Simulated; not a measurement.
# Zr2WO3: a trial structure relaxed

Where does Zr2WO3 go from the start given, Li3CeBi2 type (P-3m1, No. 164)?

Computed with an electronic-structure code (DFT PBE, scalar-relativistic, plane waves, PAW, unless a step's input says otherwise).

2 further runs of the same task are left out: 2 set aside as unsound or not needed.

## (1) The system as given

The structure is trigonal, space group P-3m1 (No. 164). Conventional cell: a = 3.826 Å, b = 3.826 Å, c = 6.115 Å, α = 90.00°, β = 90.00°, γ = 120.00°. Zr (site symmetry 3m) is surrounded by 7 O at 2.29 to 2.68 Å. W (site symmetry -3m) is surrounded by 6 Zr at 2.70 Å and 8 O at 3.06 to 3.09 Å. O (site symmetry 3m) is surrounded by 4 Zr at 2.29 to 2.41 Å and 3 W at 3.09 Å. Around O (site symmetry -3m) lie 6 O at 2.38 Å and 6 Zr at 2.68 Å and 2 W at 3.06 Å.

Structure file:

```cif
data_structure
_symmetry_space_group_name_H-M 'P 1'
_symmetry_Int_Tables_number 1
_cell_length_a 3.8262
_cell_length_b 3.8262
_cell_length_c 6.1147
_cell_angle_alpha 90.000
_cell_angle_beta 90.000
_cell_angle_gamma 120.000
_cell_volume 77.52
loop_
_atom_site_label
_atom_site_type_symbol
_atom_site_fract_x
_atom_site_fract_y
_atom_site_fract_z
_atom_site_occupancy
Zr1 Zr 0.33333 0.66667 0.25328 1
Zr2 Zr 0.66667 0.33333 0.74672 1
W1 W 0.00000 0.00000 0.00000 1
O1 O 0.33333 0.66667 0.64700 1
O2 O 0.66667 0.33333 0.35300 1
O3 O 0.00000 0.00000 0.50000 1
```

## (2) Quick check of gap, pressure and forces

The input, input.yaml:

```yaml
crystal:
  lattice:
    - [3.8261941168, 0.0, 0.0]
    - [-1.9130970584, 3.3135813049, 0.0]
    - [0.0, 0.0, 6.114716117]
  atoms:
    - { symbol: Zr, position: [0.3333333333, 0.6666666667, 0.25328] }
    - { symbol: Zr, position: [0.6666666667, 0.3333333333, 0.74672] }
    - { symbol: W, position: [0.0, 0.0, 0.0] }
    - { symbol: O, position: [0.3333333333, 0.6666666667, 0.647] }
    - { symbol: O, position: [0.6666666667, 0.3333333333, 0.353] }
    - { symbol: O, position: [0.0, 0.0, 0.5] }
basis:
  ecutwfc: 420
kpoints:
  mp_grid: { grid: [6, 6, 4] }
hamiltonian:
  xc: pbe
scf:
  occupations: { method: gaussian, width: 0.1 }
  lower_state_search: "off"
output:
  forces: true
  stress: true
  eigenvalues: true
```

Started as:

```
$ dft run input.yaml --threads 1 --pin off --max-ram 2560MiB --backend cpu --events-out ev --progress --plain --runs-dir out
```

The program printed (excerpt; [...] marks lines left out):

```text
Warning: RAYON_NUM_THREADS=1 ignored (pool sized by the plan → 1); use --threads N
[...]
Pseudopotentials: kind: paw
Pseudopotential: Zr, paw, valence charge 12, recommended cutoff 420 eV (normal), Zr.paw
Pseudopotential: W, paw, valence charge 14, recommended cutoff 420 eV (normal), W.paw
Pseudopotential: O, paw, valence charge 6, recommended cutoff 420 eV (normal), O.paw
Functional definition: PBE
[...]
Crystal: 6 atoms, lattice volume = 77.525 Å³
Basis set: ecut = 420 eV, 1509 PW (Γ), exchange–correlation on 54×54×90 points (8 copies of the dense FFT grid, shifted against one another)
Bands: 34, of which v1, the nominal top of the filled ones, is band 28 counted from 1 (27 counted from 0)
Symmetry: 12 space group operations
[...]
SCF converged after 8 iterations
Free energy (F): -20451.049392 eV
[...]
E sigma→0 (E₀):  -20451.033460 eV
Entropy (-TS):   -0.031864 eV (-5.311 meV/atom)
Fermi energy:    14.723777 eV
[...]
--- Forces (eV/Å), atoms counted from 1 ---
  atom   1  Zr     0.00000000    -0.00000000     7.16897977
  atom   2  Zr    -0.00000000     0.00000000    -7.16897977
  atom   3  W     -0.00000000     0.00000000     0.00000000
  atom   4  O      0.00000000     0.00000000     2.35752766
  atom   5  O     -0.00000000    -0.00000000    -2.35752766
  atom   6  O     -0.00000000    -0.00000000     0.00000000
[...]
--- Stress (GPa, compression-positive) ---
        7.690998      -0.000000       0.000000
        0.000000       7.690998       0.000000
        0.000000       0.000000      -2.142832
  P = ⅓ Tr σ = 4.4131 GPa (44.131 kbar)
--- Band table (eV; the first three rows and the last of 24) ---
[...]
```

Run time: 4.3 s. Hardware: 1 thread of Arm Neoverse V1, shared host; peak memory 0.37 GiB.

The probe gives pressure 4.4 GPa, largest force 7.17 eV/Å, gap on this mesh none (metal). Stress or forces are large, so a loose relaxation on a coarse mesh comes first.

[end of part 1 of 3]
